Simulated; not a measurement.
# Ti3GePt: from a guess to a relaxed structure

Where does this trial cell of Ti3GePt go when cell and atoms are let free?

Computed with an electronic-structure code (DFT PBE, scalar-relativistic, plane waves, PAW, unless a step's input says otherwise).

### 1 The structure to begin with

Symmetry: Pm-3m, No. 221, cubic system. Conventional cell: a = 3.985 Å, b = 3.985 Å, c = 3.985 Å, α = 90.00°, β = 90.00°, γ = 90.00°. Ti (site symmetry 4/mmm) is surrounded by 2 Ge at 1.99 Å. Around Ge (site symmetry m-3m) lie 6 Ti at 1.99 Å. Pt (site symmetry m-3m) is surrounded by 12 Ti at 2.82 Å.

Coordinates:

```
Ti Ge Pt
1.0
     3.98516    0.00000    0.00000
     0.00000    3.98516    0.00000
     0.00000    0.00000    3.98516
Ti Ge Pt
3 1 1
Direct
  0.50000 0.00000 0.00000
  0.00000 0.50000 0.00000
  0.00000 0.00000 0.50000
  0.00000 0.00000 0.00000
  0.50000 0.50000 0.50000
```

A structure generator made this guess: species swapped into a database cell of CaNiH3 (Pm-3m, No. 221), with Pt on the Ca sites, Ge on the Ni sites and Ti on the H sites. Its size is a rough estimate.

### 2 Probe: one point on a coarse mesh

The input, input.yaml:

```yaml
crystal:
  lattice:
    - [3.98515837, 0.0, 0.0]
    - [0.0, 3.98515837, 0.0]
    - [0.0, 0.0, 3.98515837]
  atoms:
    - { symbol: Ti, position: [0.5, 0.0, 0.0] }
    - { symbol: Ti, position: [0.0, 0.5, 0.0] }
    - { symbol: Ti, position: [0.0, 0.0, 0.5] }
    - { symbol: Ge, position: [0.0, 0.0, 0.0] }
    - { symbol: Pt, position: [0.5, 0.5, 0.5] }
basis:
  ecutwfc: 420
kpoints:
  mp_grid: { grid: [4, 4, 4] }
hamiltonian:
  xc: pbe
scf:
  occupations: { method: gaussian, width: 0.1 }
  lower_state_search: "off"
output:
  forces: true
  stress: true
  eigenvalues: true
```

Started as:

```
$ dft run input.yaml --threads 1 --pin off --max-ram 2560MiB --backend cpu --events-out ev --progress --plain --runs-dir out
```

Log, cut to the lines that bear on the results:

```text
Warning: RAYON_NUM_THREADS=1 ignored (pool sized by the plan → 1); use --threads N
[...]
Pseudopotentials: kind: paw
Pseudopotential: Ti, paw, valence charge 12, recommended cutoff 420 eV (normal), Ti.paw
Pseudopotential: Ge, paw, valence charge 14, recommended cutoff 420 eV (normal), Ge.paw
Pseudopotential: Pt, paw, valence charge 18, recommended cutoff 420 eV (normal), Pt.paw
Functional definition: PBE
[...]
Crystal: 5 atoms, lattice volume = 63.290 Å³
Basis set: ecut = 420 eV, 1237 PW (Γ), exchange–correlation on 54×54×54 points (8 copies of the dense FFT grid, shifted against one another)
Bands: 41, of which v1, the nominal top of the filled ones, is band 34 counted from 1 (33 counted from 0)
Symmetry: 48 space group operations
Space group: Pm-3m (ITA 221), of the structure as read, at distance tolerance 4.0e-5 Å
k-points: 10 of 64
[...]
SCF iter   1: F=—  HF=-24307.083155 eV  |F-HF|=—  |Δ(HF+E_count)|=         —  Δρ=1.23e-2  dr2=5.64e-2  ethr=1.77e-3  ⟨swp⟩=4.7  Hψ=1301  notcnv=0
[...]
SCF iter   7: F=-24307.077151 eV  HF=-24307.077151 eV  |F-HF|=6.91e-10  |Δ(HF+E_count)|=   1.14e-8  Δρ=2.14e-6  dr2=1.95e-9  ethr=1.47e-10  ⟨swp⟩=7.4  Hψ=1432  notcnv=0
[...]
SCF converged after 7 iterations
Free energy (F): -24307.077151 eV
[...]
E sigma→0 (E₀):  -24307.071448 eV
Entropy (-TS):   -0.011406 eV (-2.281 meV/atom)
Fermi energy:    20.165230 eV
[...]
--- Forces (eV/Å), atoms counted from 1 ---
  atom   1  Ti     0.00000000    -0.00000000    -0.00000000
  atom   2  Ti     0.00000000     0.00000000     0.00000000
  atom   3  Ti     0.00000000    -0.00000000     0.00000000
  atom   4  Ge    -0.00000000     0.00000000     0.00000000
  atom   5  Pt     0.00000000    -0.00000000     0.00000000
[...]
--- Stress (GPa, compression-positive) ---
      112.133587       0.000000       0.000000
       -0.000000     112.133587       0.000000
        0.000000       0.000000     112.133587
  P = ⅓ Tr σ = 112.1336 GPa (1121.336 kbar)
--- Band table (eV; the first three rows and the last of 10) ---
[...]
```

Wall time 1.2 s (1 thread of Intel Xeon Platinum 8488C (Sapphire Rapids), shared host); peak memory 0.41 GiB.

From the probe: pressure 112.1 GPa, largest force 0.00 eV/Å, gap on this mesh none (metal). A guess like this is first relaxed loosely on the coarse mesh.

### 3 Rough relaxation on the coarse mesh

input.yaml, as its differences from that of step 2:

```diff
@@ -24 +24,6 @@
   eigenvalues: true
+relax:
+  adjacent_minimum: "off"
+  f_tol: 0.04
+  max_steps: 70
+  cell: { stress_tol: 0.4 }
```

Started as:

```
$ dft run input.yaml --threads 1 --pin off --max-ram 2560MiB --backend cpu --events-out ev --progress --plain --runs-dir out
```

Log:

```text
Warning: RAYON_NUM_THREADS=1 ignored (pool sized by the plan → 1); use --threads N
Engine: dft, x86_64-unknown-linux-gnu
[... 5 set-up lines as earlier in the session ...]
  parameter kappa = 0.804
  parameter beta = 0.06672455060314922
  exchange = pbe_x(kappa = kappa, mu = beta*pi^2/3)
  correlation = pbe_c(beta = beta)
Crystal: 5 atoms, lattice volume = 63.290 Å³
Basis set: ecut = 420 eV, 1237 PW (Γ), exchange–correlation on 54×54×54 points (8 copies of the dense FFT grid, shifted against one another)
Bands: 41, of which v1, the nominal top of the filled ones, is band 34 counted from 1 (33 counted from 0)
[... 2 set-up lines as earlier in the session ...]
k-points: 10 of 64
Non-local potential: Ti, projectors of the file, l = 0: 3, l = 1: 2, l = 2: 3, l = 3: 1
Non-local potential: Ge, projectors of the file, l = 0: 2, l = 1: 2, l = 2: 3, l = 3: 1
Non-local potential: Pt, projectors of the file, l = 0: 3, l = 1: 2, l = 2: 2, l = 3: 1
PAW form: soft (Blöchl's): semilocal exchange-correlation on the pseudo side does not see the compensation charge
PAW one-centre angular grid: Ti, 590 points (default); XC on 64 Gauss nodes
PAW one-centre angular grid: Ge, 590 points (default); XC on 64 Gauss nodes
PAW one-centre angular grid: Pt, 590 points (default); XC on 64 Gauss nodes
Initial density: superposition of atomic densities (neutral atoms: chi_scale 0, normalization atom), corrected by the library's trained network
Initial wavefunctions: pseudopotential atomic-orbital guess
Functional: x = pbe(κ = 0.804, μ = 0.2195149727645171), c = pbe(β = 0.06672455060314922)
SCF iter   1: F=—  HF=-24307.083155 eV  |F-HF|=—  |Δ(HF+E_count)|=         —  Δρ=1.23e-2  dr2=5.64e-2  ethr=1.77e-3  ⟨swp⟩=4.7  Hψ=1301  notcnv=0
preconditioner: auto → Resta (q_TF=auto, 2.761 Å⁻¹)  ε∞=4.3  [insulator: Δε(μ)=0.271 eV  Ē_g=18.963 eV  σ=0.100 eV  W_gap=0.85  n_scr=26 (ndim 8)  ℏωp=34.3 eV  f_vac=0.000  D(μ)=2.26/eV (n_scr^D=18)  ε∞_Penn≈4.3]
SCF iter   2: F=—  HF=-24307.076936 eV  |F-HF|=—  |Δ(HF+E_count)|=   6.22e-3  Δρ=6.85e-3  dr2=1.63e-2  ethr=8.29e-5  ⟨swp⟩=2.6  Hψ=676  notcnv=0  defer=3
SCF iter   3: F=—  HF=-24307.077397 eV  |F-HF|=—  |Δ(HF+E_count)|=   4.61e-4  Δρ=1.50e-3  dr2=7.21e-4  ethr=2.39e-5  ⟨swp⟩=2.0  Hψ=567  notcnv=0  defer=3
SCF iter   4: F=—  HF=-24307.077013 eV  |F-HF|=—  |Δ(HF+E_count)|=   3.85e-4  Δρ=3.76e-4  dr2=5.28e-5  ethr=1.06e-6  ⟨swp⟩=2.0  Hψ=576  notcnv=0  defer=3
SCF iter   5: F=—  HF=-24307.077149 eV  |F-HF|=—  |Δ(HF+E_count)|=   1.36e-4  Δρ=1.17e-4  dr2=4.54e-6  ethr=7.77e-8  ⟨swp⟩=2.0  Hψ=560  notcnv=0  defer=3
SCF iter   6: F=—  HF=-24307.077151 eV  |F-HF|=—  |Δ(HF+E_count)|=   2.09e-6  Δρ=1.70e-5  dr2=1.45e-7  ethr=6.67e-9  ⟨swp⟩=2.0  Hψ=491  notcnv=0  defer=3
SCF iter   7: F=-24307.077151 eV  HF=-24307.077151 eV  |F-HF|=6.91e-10  |Δ(HF+E_count)|=   1.14e-8  Δρ=2.14e-6  dr2=1.95e-9  ethr=1.47e-10  ⟨swp⟩=7.4  Hψ=1432  notcnv=0
SCF 1 converged in 7 iterations: F = -24307.077151 eV  dr2 = 1.95e-9
relax step   1: F+E_penalty+E_count = -24307.07715094 eV  Δ(F+E_penalty+E_count) = +0.000e0 eV  max|allowed force component| = 1.142e-28 eV/Å  Δτ_max = 0.0000 Å  P = +112.134 GPa  Ω = 63.290 Å³  (7 SCF iters, dr2 threshold 1.00e-7 eV, accepted)
Crystal: 5 atoms, lattice volume = 73.005 Å³
Basis set: ecut = 420 eV, 1365 PW (Γ), exchange–correlation on 54×54×54 points (8 copies of the dense FFT grid, shifted against one another)
Initial density: handed on by an earlier stage of this run
Initial wavefunctions: those handed on with the density
SCF iter   1: F=—  HF=-24312.833240 eV  |F-HF|=—  |Δ(HF+E_count)|=         —  Δρ=5.32e-2  dr2=5.21e0  ethr=3.10e-3  ⟨swp⟩=7.3  Hψ=1522  notcnv=0
preconditioner: auto → Resta (q_TF=auto, 2.696 Å⁻¹)  ε∞=6.8  [insulator: Δε(μ)=0.106 eV  Ē_g=10.808 eV  σ=0.100 eV  W_gap=0.51  n_scr=26 (ndim 8)  ℏωp=26.1 eV  f_vac=0.000  D(μ)=3.34/eV (n_scr^D=26)  ε∞_Penn≈6.8]
SCF iter   2: F=—  HF=-24312.146491 eV  |F-HF|=—  |Δ(HF+E_count)|=   6.87e-1  Δρ=1.81e-2  dr2=7.07e-1  ethr=3.10e-3  ⟨swp⟩=2.1  Hψ=558  notcnv=0  defer=17
SCF iter   3: F=—  HF=-24312.036795 eV  |F-HF|=—  |Δ(HF+E_count)|=   1.10e-1  Δρ=4.94e-3  dr2=1.66e-2  ethr=1.04e-3  ⟨swp⟩=1.9  Hψ=550  notcnv=0  defer=17
SCF iter   4: F=—  HF=-24312.033882 eV  |F-HF|=—  |Δ(HF+E_count)|=   2.91e-3  Δρ=1.97e-3  dr2=3.87e-3  ethr=2.44e-5  ⟨swp⟩=2.0  Hψ=797  notcnv=0  defer=16
SCF iter   5: F=—  HF=-24312.031772 eV  |F-HF|=—  |Δ(HF+E_count)|=   2.11e-3  Δρ=5.57e-4  dr2=4.00e-4  ethr=5.69e-6  ⟨swp⟩=2.0  Hψ=548  notcnv=0  defer=16
SCF iter   6: F=—  HF=-24312.032101 eV  |F-HF|=—  |Δ(HF+E_count)|=   3.29e-4  Δρ=2.82e-4  dr2=1.03e-4  ethr=5.88e-7  ⟨swp⟩=2.0  Hψ=505  notcnv=0  defer=16
SCF iter   7: F=—  HF=-24312.032090 eV  |F-HF|=—  |Δ(HF+E_count)|=   1.10e-5  Δρ=1.12e-4  dr2=1.72e-5  ethr=1.52e-7  ⟨swp⟩=1.9  Hψ=422  notcnv=0  defer=16
SCF iter   8: F=-24312.032088 eV  HF=-24312.032088 eV  |F-HF|=3.60e-8  |Δ(HF+E_count)|=   2.35e-6  Δρ=9.19e-6  dr2=7.07e-8  ethr=7.35e-10  ⟨swp⟩=7.9  Hψ=1791  notcnv=0
SCF 2 converged in 8 iterations: F = -24312.032088 eV  dr2 = 7.07e-8
relax step   2: F+E_penalty+E_count = -24312.03208778 eV  Δ(F+E_penalty+E_count) = -4.955e0 eV  max|allowed force component| = 1.623e-29 eV/Å  Δτ_max = 0.0000 Å  P = +56.516 GPa  Ω = 73.005 Å³  energy of the carried Pulay correction = -4.773e-3 eV  (8 SCF iters, dr2 threshold 5.00e-7 eV, accepted)
Crystal: 5 atoms, lattice volume = 83.666 Å³
Basis set: ecut = 420 eV, 1647 PW (Γ), exchange–correlation on 54×54×54 points (8 copies of the dense FFT grid, shifted against one another)
SCF iter   1: F=—  HF=-24315.200580 eV  |F-HF|=—  |Δ(HF+E_count)|=         —  Δρ=4.57e-2  dr2=4.72e0  ethr=3.10e-3  ⟨swp⟩=8.2  Hψ=1658  notcnv=0
preconditioner: auto → Kerker (q_TF=auto, 2.636 Å⁻¹)  [metal: Δε(μ)=0.080 eV  Ē_g=10.185 eV  σ=0.100 eV  W_gap=0.40  n_scr=26 (ndim 8)  ℏωp=24.4 eV  f_vac=0.000  D(μ)=4.24/eV (n_scr^D=32)]
SCF iter   2: F=—  HF=-24314.667364 eV  |F-HF|=—  |Δ(HF+E_count)|=   5.33e-1  Δρ=1.89e-2  dr2=9.95e-1  ethr=3.10e-3  ⟨swp⟩=2.0  Hψ=540  notcnv=0  defer=17
SCF iter   3: F=—  HF=-24314.529267 eV  |F-HF|=—  |Δ(HF+E_count)|=   1.38e-1  Δρ=5.83e-3  dr2=3.84e-2  ethr=1.46e-3  ⟨swp⟩=2.0  Hψ=551  notcnv=0  defer=17
SCF iter   4: F=—  HF=-24314.525160 eV  |F-HF|=—  |Δ(HF+E_count)|=   4.11e-3  Δρ=3.21e-3  dr2=1.19e-2  ethr=5.65e-5  ⟨swp⟩=2.0  Hψ=841  notcnv=0  defer=16
SCF iter   5: F=—  HF=-24314.517811 eV  |F-HF|=—  |Δ(HF+E_count)|=   7.35e-3  Δρ=9.87e-4  dr2=1.78e-3  ethr=1.75e-5  ⟨swp⟩=2.0  Hψ=507  notcnv=0  defer=16
SCF iter   6: F=—  HF=-24314.517667 eV  |F-HF|=—  |Δ(HF+E_count)|=   1.44e-4  Δρ=5.77e-4  dr2=5.30e-4  ethr=2.62e-6  ⟨swp⟩=2.0  Hψ=566  notcnv=0  defer=16
SCF iter   7: F=—  HF=-24314.517606 eV  |F-HF|=—  |Δ(HF+E_count)|=   6.10e-5  Δρ=2.15e-4  dr2=7.33e-5  ethr=7.80e-7  ⟨swp⟩=2.0  Hψ=417  notcnv=0  defer=16
SCF iter   8: F=—  HF=-24314.517837 eV  |F-HF|=—  |Δ(HF+E_count)|=   2.31e-4  Δρ=2.16e-5  dr2=3.92e-7  ethr=7.35e-10  ⟨swp⟩=8.9  Hψ=1965  notcnv=0
SCF iter   9: F=-24314.517837 eV  HF=-24314.517837 eV  |F-HF|=1.03e-7  |Δ(HF+E_count)|=   6.37e-8  Δρ=8.67e-6  dr2=1.16e-7  ethr=5.76e-10  ⟨swp⟩=3.1  Hψ=1458  notcnv=0
SCF 3 converged in 9 iterations: F = -24314.517837 eV  dr2 = 1.16e-7
relax step   3: F+E_penalty+E_count = -24314.51783690 eV  Δ(F+E_penalty+E_count) = -2.486e0 eV  max|allowed force component| = 2.659e-29 eV/Å  Δτ_max = 0.0000 Å  P = +21.560 GPa  Ω = 83.666 Å³  energy of the carried Pulay correction = -9.291e-3 eV  (9 SCF iters, dr2 threshold 5.00e-7 eV, accepted)
[... 13 lines left out ...]
relax step   4: F+E_penalty+E_count = -24315.15536369 eV  Δ(F+E_penalty+E_count) = -6.375e-1 eV  max|allowed force component| = 9.203e-30 eV/Å  Δτ_max = 0.0000 Å  P = +4.237 GPa  Ω = 91.924 Å³  energy of the carried Pulay correction = -1.237e-2 eV  (8 SCF iters, dr2 threshold 5.00e-7 eV, accepted)
[... 12 lines left out ...]
relax step   5: F+E_penalty+E_count = -24315.18645927 eV  Δ(F+E_penalty+E_count) = -3.110e-2 eV  max|allowed force component| = 1.036e-29 eV/Å  Δτ_max = 0.0000 Å  P = +0.305 GPa  Ω = 94.197 Å³  energy of the carried Pulay correction = -1.317e-2 eV  (7 SCF iters, dr2 threshold 5.00e-7 eV, accepted)
[... 13 lines left out ...]
relax step   6: F+E_penalty+E_count = -24315.39661972 eV  Δ(F+E_penalty+E_count) = -2.102e-1 eV  max|allowed force component| = 3.424e-29 eV/Å  Δτ_max = 0.0000 Å  P = +4.376 GPa  Ω = 94.197 Å³  stress off target by 4.38e0 GPa  SCF on the basis re-selected at this cell (its energy is not comparable with the rows above)  (8 SCF iters)
[... 13 lines left out ...]
relax step   7: F+E_penalty+E_count = -24315.44143627 eV  Δ(F+E_penalty+E_count) = -4.482e-2 eV  max|allowed force component| = 3.835e-29 eV/Å  Δτ_max = 0.0000 Å  P = +1.256 GPa  Ω = 96.816 Å³  energy of the carried Pulay correction = -6.045e-4 eV  (7 SCF iters, dr2 threshold 5.00e-7 eV, accepted)
[... 11 lines left out ...]
relax step   8: F+E_penalty+E_count = -24315.44562806 eV  Δ(F+E_penalty+E_count) = -4.192e-3 eV  max|allowed force component| = 1.170e-29 eV/Å  Δτ_max = 0.0000 Å  P = +0.078 GPa  Ω = 97.912 Å³  energy of the carried Pulay correction = -9.348e-4 eV  (6 SCF iters, dr2 threshold 5.00e-7 eV, accepted)
iter 1 solved again at ethr=9.19e-8 eV; its pass at ethr=3.10e-3 eV (dr2=6.25e-5 eV) is discarded
SCF iter   1: F=—  HF=-24315.444113 eV  |F-HF|=—  |Δ(HF+E_count)|=         —  Δρ=6.78e-4  dr2=1.00e-5  ethr=9.19e-8  ⟨swp⟩=3.1  Hψ=2270  notcnv=0
preconditioner: auto → Kerker (q_TF=auto, 2.567 Å⁻¹)  [metal: Δε(μ)=0.053 eV  Ē_g=3.597 eV  σ=0.100 eV  W_gap=0.29  n_scr=26 (ndim 8)  ℏωp=19.1 eV  f_vac=0.000  D(μ)=4.33/eV (n_scr^D=32)]
SCF iter   2: F=—  HF=-24315.445733 eV  |F-HF|=—  |Δ(HF+E_count)|=   1.62e-3  Δρ=3.44e-4  dr2=2.66e-6  ethr=1.47e-8  ⟨swp⟩=1.9  Hψ=465  notcnv=0
SCF iter   3: F=—  HF=-24315.446270 eV  |F-HF|=—  |Δ(HF+E_count)|=   5.38e-4  Δρ=8.36e-6  dr2=3.89e-8  ethr=3.91e-9  ⟨swp⟩=2.3  Hψ=568  notcnv=0
SCF iter   4: F=—  HF=-24315.446271 eV  |F-HF|=—  |Δ(HF+E_count)|=   1.31e-7  Δρ=2.59e-6  dr2=9.22e-9  ethr=5.72e-11  ⟨swp⟩=2.0  Hψ=633  notcnv=0
iter 5 did not close the SCF: its close was put off for the readings that it lacked (scf_convergence_deferred on its scf_iter line)
SCF iter   5: F=-24315.446271 eV  HF=-24315.446271 eV  |F-HF|=3.27e-10  |Δ(HF+E_count)|=   2.26e-9  Δρ=1.17e-6  dr2=1.97e-9  ethr=1.36e-11  ⟨swp⟩=2.5  Hψ=570  notcnv=0
SCF iter   6: F=-24315.446271 eV  HF=-24315.446271 eV  |F-HF|=2.07e-10  |Δ(HF+E_count)|=  2.47e-10  Δρ=4.73e-7  dr2=3.16e-10  ethr=2.89e-12  ⟨swp⟩=2.1  Hψ=1346  notcnv=0
SCF 9 converged in 6 iterations: F = -24315.446271 eV  dr2 = 3.16e-10
relax step   9: F+E_penalty+E_count = -24315.44627056 eV  Δ(F+E_penalty+E_count) = -6.425e-4 eV  max|allowed force component| = 1.725e-29 eV/Å  Δτ_max = 0.0000 Å  P = +0.053 GPa  Ω = 97.912 Å³  stress off target by 5.27e-2 GPa  SCF on the basis re-selected at this cell (its energy is not comparable with the rows above)  (6 SCF iters)
basis re-selected at this cell: Δ(F+E_penalty+E_count) = -6.425e-4 eV, ΔP = -0.026 GPa vs the last step (what re-selecting the basis moved, of the pressure what is left beyond the Pulay correction that the steps carried, after the strain that the cell walked since its last selection, with what the two solves' SCF thresholds leave and, on support functions, any second-order correction that the steps lacked; it is no measure of the basis error at this ecutwfc). This SCF's stress stands 5.27e-2 GPa from its target on what of the cell is left free (relax.cell.stress_tol is 4.00e-1 GPa) and its largest allowed force component is 1.72e-29 eV/Å (relax.f_tol is 4.00e-2 eV/Å): within both
SCF converged after 6 iterations
Free energy (F): -24315.446271 eV
Harris-Foulkes:  -24315.446271 eV  (|F-HF|=2.07e-10)
Internal energy: -24315.424610 eV  (E = F + TS)
E sigma→0 (E₀):  -24315.435440 eV
Entropy (-TS):   -0.021660 eV (-4.332 meV/atom)
Fermi energy:    11.929997 eV
--- Per-component energies (eV) ---
  E_band       = -943.420151
  E_kinetic    = 1560.094663
  E_local      = -7312.389664  (includes V_loc(G=0)·N_el)
  E_nonlocal   = 643.769741
  E_hartree    = 3003.485483
  E_xc         = -628.505352
  E_vxc        = -731.314350  (∫ρ·V_xc dr)
  E_paw        = -14614.536998  (= ΣΔE_a)
  E_vpaw       = -1110.553181  (= ΣTr[D̂ρ^β])
  E_aug_tail   = 0.000774  (compensation charges beyond the density's cutoff)
  E_ewald      = -6967.343259
  E_smearing   = -0.021660  (= −TS)
  E_closure    = -0.000000  (closes the sum)
  Σ components = -24315.446271   (vs F -24315.446271, Δ=0.00e0)
--- Forces (eV/Å), atoms counted from 1 ---
  atom   1  Ti    -0.00000000    -0.00000000    -0.00000000
  atom   2  Ti    -0.00000000    -0.00000000     0.00000000
  atom   3  Ti     0.00000000     0.00000000     0.00000000
  atom   4  Ge     0.00000000     0.00000000    -0.00000000
  atom   5  Pt    -0.00000000    -0.00000000    -0.00000000
  max |Σ_I F_I| component: 4.00e-29 eV/Å
--- Stress (GPa, compression-positive) ---
        0.052718      -0.000000      -0.000000
        0.000000       0.052718      -0.000000
       -0.000000      -0.000000       0.052718
  P = ⅓ Tr σ = 0.0527 GPa (0.527 kbar)
--- Band table (eV; the first three rows and the last of 10) ---
  k-point 0: bands = ["-85.7400", "-45.2386", "-45.2070", "-45.2070", "-39.9044", "-39.9044", "-39.9044", "-21.5697", "-21.5697", "-21.5697", "-21.4956", "-21.4956", "-21.4956", "-21.3894", "-21.3894", "-21.3894", "-11.8561", "-11.8561", "-11.7611", "-11.7611", "-11.7611", "1.8235", "7.4947", "9.0786", "9.0786", "9.4460", "9.4460", "9.4460", "10.9932", "10.9932", "10.9932", "11.4830", "11.4830", "11.4830", "12.5315", "12.5315", "13.3644", "13.3644", "13.6951", "13.6951", "13.6951"]
  k-point 1: bands = ["-85.7400", "-45.2344", "-45.2107", "-45.2070", "-39.9044", "-39.9044", "-39.9044", "-21.5576", "-21.5576", "-21.5543", "-21.4999", "-21.4999", "-21.4964", "-21.4239", "-21.3981", "-21.3981", "-11.8560", "-11.8239", "-11.7611", "-11.7579", "-11.7579", "2.1484", "7.5473", "9.2070", "9.2328", "9.3768", "9.3768", "9.5601", "10.0090", "10.9049", "10.9049", "11.3325", "11.5313", "11.5313", "12.1170", "12.6802", "13.0047", "13.3239", "13.4120", "13.4120", "13.6536"]
  k-point 2: bands = ["-85.7400", "-45.2281", "-45.2165", "-45.2070", "-39.9045", "-39.9044", "-39.9044", "-21.5404", "-21.5404", "-21.5217", "-21.5088", "-21.5088", "-21.4972", "-21.4756", "-21.4073", "-21.4073", "-11.8560", "-11.7919", "-11.7610", "-11.7547", "-11.7547", "2.5552", "7.1373", "9.2962", "9.2962", "9.4005", "9.6978", "9.7578", "10.1952", "10.4399", "10.9881", "10.9881", "11.1563", "11.3895", "11.3895", "12.7245", "12.9934", "13.1804", "13.1804", "13.2760", "13.4768"]
  k-point 9: bands = ["-85.7400", "-45.2165", "-45.2165", "-45.2165", "-39.9046", "-39.9046", "-39.9046", "-21.6291", "-21.5727", "-21.5727", "-21.5727", "-21.4470", "-21.4470", "-21.4470", "-21.3973", "-21.3973", "-11.7572", "-11.7572", "-11.7483", "-11.7483", "-11.7483", "4.1808", "7.5020", "7.5020", "7.5020", "9.0221", "9.9156", "9.9156", "9.9156", "10.1165", "10.1165", "12.0668", "12.0668", "12.0668", "12.3906", "12.3906", "12.3906", "13.1605", "13.1605", "13.1605", "13.7837"]
--- Relaxed structure (7 steps of the walk, 7 accepted, 2 SCFs on fresh bases) ---
  F+E_penalty+E_count = -24315.44627056 eV   max|allowed force component| = 1.725e-29 eV/Å   (the final SCF, on the basis selected at the relaxed cell)
  cell:  # Å, volume = 97.9119 Å³
    - [4.609053756953337, 1.0286672697755783e-33, -7.7037197775489426e-34]
    - [1.28545792902721e-33, 4.609053756953337, -2.5679065925163143e-34]
    - [-1.0271626370065259e-33, -2.5679065925163143e-34, 4.609053756953338]
  atoms:
    - { symbol: Ti, position: [0.5, -1.5731628749396576e-38, 3.8542490477699634e-38] }
    - { symbol: Ti, position: [-5.506070060740736e-38, 0.5, 7.079232948613368e-39] }
    - { symbol: Ti, position: [-5.506070061998005e-38, -5.506070068170488e-38, 0.5] }
    - { symbol: Ge, position: [3.9329072185460044e-38, -5.506070068720085e-38, -5.97801893217158e-38] }
    - { symbol: Pt, position: [0.5, 0.5, 0.5] }
```

It took 21 s on 1 thread of Intel Xeon Platinum 8488C (Sapphire Rapids), shared host; peak memory 0.44 GiB.

The steps of the relaxation:

```
step  energy from step 1 (eV/cell)  largest force component (eV/Å)  pressure (GPa)  volume (Å³)
   1                        0.0000                          0.0000          112.13        63.29
   2                       -4.9549                          0.0000           56.52        73.01
   3                       -7.4407                          0.0000           21.56        83.67
   4                       -8.0782                          0.0000            4.24        91.92
   5                       -8.1093                          0.0000            0.31        94.20
   6                       -8.3195                          0.0000            4.38        94.20
   7                       -8.3643                          0.0000            1.26        96.82
   8                       -8.3685                          0.0000            0.08        97.91
   9                       -8.3691                          0.0000            0.05        97.91
```

Step 1 is the start. Steps 6, 9 each repeat the geometry before them on a plane-wave basis chosen anew, so the energy can jump there without any move.

|  | before | after | change |
| --- | --- | --- | --- |
| a (Å) | 3.985 | 4.609 | +15.7 % |
| b (Å) | 3.985 | 4.609 | +15.7 % |
| c (Å) | 3.985 | 4.609 | +15.7 % |
| volume (Å³/atom) | 12.66 | 19.58 | +54.7 % |
| shortest distance (Å) | 1.993 | 2.305 | +15.7 % |
| space group (0.01 Å) | Pm-3m | Pm-3m | same |

The run keeps the 48 symmetry operations of the start, so it could not have lowered the symmetry.

(Continued in part 2 of 2.)
